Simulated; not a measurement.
# 64-atom supercell of rocksalt KI

Aim: the perfect cell at several levels of theory (PBEsol, HSE06 and r²SCAN), as the reference that defects and stacks are counted from.

Method: density functional theory, PAW datasets, plane waves.

## (1) The starting cell

64 atoms (32 I, 32 K); a = 14.000 Å, b = 14.000 Å, c = 14.000 Å, α = 90.00°, β = 90.00°, γ = 90.00°.

The runs, in order: (2) PBEsol single point at the single k point (¼, ¼, ¼), on 1 × NVIDIA GB300 Max-Q with 8 threads of Arm Neoverse-V2; (3) HSE06 single point at the single k point (¼, ¼, ¼), on 1 × NVIDIA GB300 Max-Q with 8 threads of Arm Neoverse-V2; (4) r²SCAN single point at the single k point (¼, ¼, ¼), on 1 × NVIDIA GB300 Max-Q with 8 threads of Arm Neoverse-V2.

## (2) Single point with PBEsol

The input, in.yaml:

```yaml
crystal:
  lattice:
    - [14.000000, 0.000000, 0.000000]
    - [0.000000, 14.000000, 0.000000]
    - [0.000000, 0.000000, 14.000000]
  atoms:
    - { symbol: I, position: [0.250000, 0.000000, 0.000000] }
    - { symbol: I, position: [0.250000, 0.000000, 0.500000] }
    - { symbol: I, position: [0.250000, 0.500000, 0.000000] }
    - { symbol: I, position: [0.250000, 0.500000, 0.500000] }
    - { symbol: I, position: [0.750000, 0.000000, 0.000000] }
    - { symbol: I, position: [0.750000, 0.000000, 0.500000] }
    - { symbol: I, position: [0.750000, 0.500000, 0.000000] }
    - { symbol: I, position: [0.750000, 0.500000, 0.500000] }
    - { symbol: I, position: [0.000000, 0.250000, 0.000000] }
    - { symbol: I, position: [0.000000, 0.250000, 0.500000] }
    - { symbol: I, position: [0.000000, 0.750000, 0.000000] }
    - { symbol: I, position: [0.000000, 0.750000, 0.500000] }
    - { symbol: I, position: [0.500000, 0.250000, 0.000000] }
    - { symbol: I, position: [0.500000, 0.250000, 0.500000] }
    - { symbol: I, position: [0.500000, 0.750000, 0.000000] }
    - { symbol: I, position: [0.500000, 0.750000, 0.500000] }
    - { symbol: I, position: [0.000000, 0.000000, 0.250000] }
    - { symbol: I, position: [0.000000, 0.000000, 0.750000] }
    - { symbol: I, position: [0.000000, 0.500000, 0.250000] }
    - { symbol: I, position: [0.000000, 0.500000, 0.750000] }
    - { symbol: I, position: [0.500000, 0.000000, 0.250000] }
    - { symbol: I, position: [0.500000, 0.000000, 0.750000] }
    - { symbol: I, position: [0.500000, 0.500000, 0.250000] }
    - { symbol: I, position: [0.500000, 0.500000, 0.750000] }
    - { symbol: I, position: [0.250000, 0.250000, 0.250000] }
    - { symbol: I, position: [0.250000, 0.250000, 0.750000] }
    - { symbol: I, position: [0.250000, 0.750000, 0.250000] }
    - { symbol: I, position: [0.250000, 0.750000, 0.750000] }
    - { symbol: I, position: [0.750000, 0.250000, 0.250000] }
    - { symbol: I, position: [0.750000, 0.250000, 0.750000] }
    - { symbol: I, position: [0.750000, 0.750000, 0.250000] }
    - { symbol: I, position: [0.750000, 0.750000, 0.750000] }
    - { symbol: K, position: [0.000000, 0.000000, 0.000000] }
    - { symbol: K, position: [0.000000, 0.000000, 0.500000] }
    - { symbol: K, position: [0.000000, 0.500000, 0.000000] }
    - { symbol: K, position: [0.000000, 0.500000, 0.500000] }
    - { symbol: K, position: [0.500000, 0.000000, 0.000000] }
    - { symbol: K, position: [0.500000, 0.000000, 0.500000] }
    - { symbol: K, position: [0.500000, 0.500000, 0.000000] }
    - { symbol: K, position: [0.500000, 0.500000, 0.500000] }
    - { symbol: K, position: [0.250000, 0.250000, 0.000000] }
    - { symbol: K, position: [0.250000, 0.250000, 0.500000] }
    - { symbol: K, position: [0.250000, 0.750000, 0.000000] }
    - { symbol: K, position: [0.250000, 0.750000, 0.500000] }
    - { symbol: K, position: [0.750000, 0.250000, 0.000000] }
    - { symbol: K, position: [0.750000, 0.250000, 0.500000] }
    - { symbol: K, position: [0.750000, 0.750000, 0.000000] }
    - { symbol: K, position: [0.750000, 0.750000, 0.500000] }
    - { symbol: K, position: [0.250000, 0.000000, 0.250000] }
    - { symbol: K, position: [0.250000, 0.000000, 0.750000] }
    - { symbol: K, position: [0.250000, 0.500000, 0.250000] }
    - { symbol: K, position: [0.250000, 0.500000, 0.750000] }
    - { symbol: K, position: [0.750000, 0.000000, 0.250000] }
    - { symbol: K, position: [0.750000, 0.000000, 0.750000] }
    - { symbol: K, position: [0.750000, 0.500000, 0.250000] }
    - { symbol: K, position: [0.750000, 0.500000, 0.750000] }
    - { symbol: K, position: [0.000000, 0.250000, 0.250000] }
    - { symbol: K, position: [0.000000, 0.250000, 0.750000] }
    - { symbol: K, position: [0.000000, 0.750000, 0.250000] }
    - { symbol: K, position: [0.000000, 0.750000, 0.750000] }
    - { symbol: K, position: [0.500000, 0.250000, 0.250000] }
    - { symbol: K, position: [0.500000, 0.250000, 0.750000] }
    - { symbol: K, position: [0.500000, 0.750000, 0.250000] }
    - { symbol: K, position: [0.500000, 0.750000, 0.750000] }
  symmetry: { detect: false }
kpoints:
  mp_grid: { grid: [1, 1, 1], shift: [0.25, 0.25, 0.25] }
hamiltonian:
  xc: pbesol
scf:
  occupations: { method: fermi_dirac, width: 0.01 }
output:
  forces: true
  eigenvalues: true
  stress: true
  populations: true
  eigenstates: { kpoints: [[0.25, 0.25, 0.25]], e_range: [-6.0, 6.0], localisation: true }
```

Command:

```
$ dft run in.yaml --threads 8 --pin off --max-ram 118750MiB --runs-dir r --events-out ev --progress --plain --backend cuda --devices 0,
```

The log of this run was not kept. Its report gave:

```csv
item,value
plane waves,53715
k points,1
bands,500
electrons,832
SCF iterations,7
free energy (eV),-286440.1662
E at zero smearing (eV),-286440.1662
Fermi energy (eV),4.506
largest force (eV/Å),0.000 on atom 1
pressure (GPa),0.04
```

It took 22 s on 1 × NVIDIA GB300 Max-Q with 8 threads of Arm Neoverse-V2, shared host; peak host memory 4.5 GiB.

Top filled level 2.334 eV, lowest empty level 6.671 eV: 4.34 eV apart at the single k point (¼, ¼, ¼).

The states next to the gap (eigenstates.tsv), from the top filled level:

```csv
level (eV),spin,filling,atoms sharing it,main element,its share,largest atom
-0.13,both,2.00,23.2,I,0.92,–
-0.13,both,2.00,24.1,I,0.92,–
-0.11,both,2.00,31.9,I,0.92,–
-0.11,both,2.00,32.1,I,0.92,–
-0.11,both,2.00,32.3,I,0.92,–
0.00,both,2.00,36.4,I,0.94,–
0.00,both,2.00,36.4,I,0.94,–
4.34,both,0.00,63.6,K,0.54,–
```

## (3) Single point with HSE06

Edit in.yaml of step 2 so:

```diff
@@ -74,3 +74,3 @@
 hamiltonian:
-  xc: pbesol
+  xc: hse06
 scf:
@@ -80,3 +80,2 @@
   eigenvalues: true
-  stress: true
   populations: true
```

Command:

```
$ dft run in.yaml --threads 8 --pin off --max-ram 118750MiB --runs-dir r --events-out ev --progress --plain --backend cuda --devices 0,
```

The log of this run was not kept. Its report gave:

```csv
item,value
plane waves,53715
k points,1
bands,500
electrons,832
SCF iterations,11
outer exchange loops,2
free energy (eV),-289901.3633
E at zero smearing (eV),-289901.3633
Fermi energy (eV),4.464
largest force (eV/Å),0.000 on atom 9
```

Run time: 2 min. Hardware: 1 × NVIDIA GB300 Max-Q with 8 threads of Arm Neoverse-V2, shared host; peak host memory 7.8 GiB.

Spacing of the frontier levels at the single k point (¼, ¼, ¼): 5.50 eV (1.713 to 7.208 eV).

The states next to the gap (eigenstates.tsv), from the top filled level:

```csv
level (eV),spin,filling,atoms sharing it,main element,its share,largest atom
-0.14,both,2.00,23.6,I,0.92,–
-0.14,both,2.00,25.6,I,0.92,–
-0.12,both,2.00,32.0,I,0.93,–
-0.12,both,2.00,32.1,I,0.93,–
-0.12,both,2.00,32.9,I,0.93,–
0.00,both,2.00,36.3,I,0.94,–
0.00,both,2.00,36.3,I,0.94,–
5.50,both,0.00,63.5,K,0.54,–
```

## (4) r²SCAN single point

Edit in.yaml of step 3 so:

```diff
@@ -74,3 +74,3 @@
 hamiltonian:
-  xc: hse06
+  xc: r2scan
 scf:
```

Command:

```
$ dft run in.yaml --threads 8 --pin off --max-ram 118750MiB --runs-dir r --events-out ev --progress --plain --backend cuda --devices 0,
```

From the report of the run (the log itself wasn't saved):

```csv
item,value
plane waves,69791
k points,1
bands,500
electrons,832
SCF iterations,7
free energy (eV),-290365.3090
E at zero smearing (eV),-290365.3090
Fermi energy (eV),4.660
largest force (eV/Å),0.000 on atom 1
```

Wall time 32 s (1 × NVIDIA GB300 Max-Q with 8 threads of Arm Neoverse-V2, shared host); peak host memory 8.3 GiB.

At the single k point (¼, ¼, ¼) the filled levels end at 2.092 eV and the empty ones begin at 7.220 eV, a spacing of 5.13 eV.

Frontier states and how far they spread:

```csv
level (eV),spin,filling,atoms sharing it,main element,its share,largest atom
-0.13,both,2.00,23.8,I,0.92,–
-0.13,both,2.00,25.6,I,0.92,–
-0.11,both,2.00,32.0,I,0.93,–
-0.11,both,2.00,32.1,I,0.93,–
-0.11,both,2.00,33.0,I,0.93,–
0.00,both,2.00,36.3,I,0.94,–
0.00,both,2.00,36.3,I,0.94,–
5.13,both,0.00,63.6,K,0.54,–
```

## (5) What came out

| level | time | top filled to lowest empty (eV) | energy (eV/atom) | pressure (GPa) |
| --- | --- | --- | --- | --- |
| PBEsol | 22 s (GPU) | 4.34 | -4475.6276 | 0.04 |
| HSE06 | 2 min (GPU) | 5.50 | -4529.7088 | - |
| r²SCAN | 32 s (GPU) | 5.13 | -4536.9580 | - |

At the same k points, PBEsol gives a spacing 1.16 eV smaller and r²SCAN gives a spacing 0.37 eV smaller than the 5.50 eV of HSE06. The HSE06 single point took about 5.4 times as long as the PBEsol one on the same kind of device. Spin–orbit coupling is left out, which matters for the band edges of the heavier elements here. With one k point the spacing samples only the states that fold onto it, so it can exceed the gap over the zone.
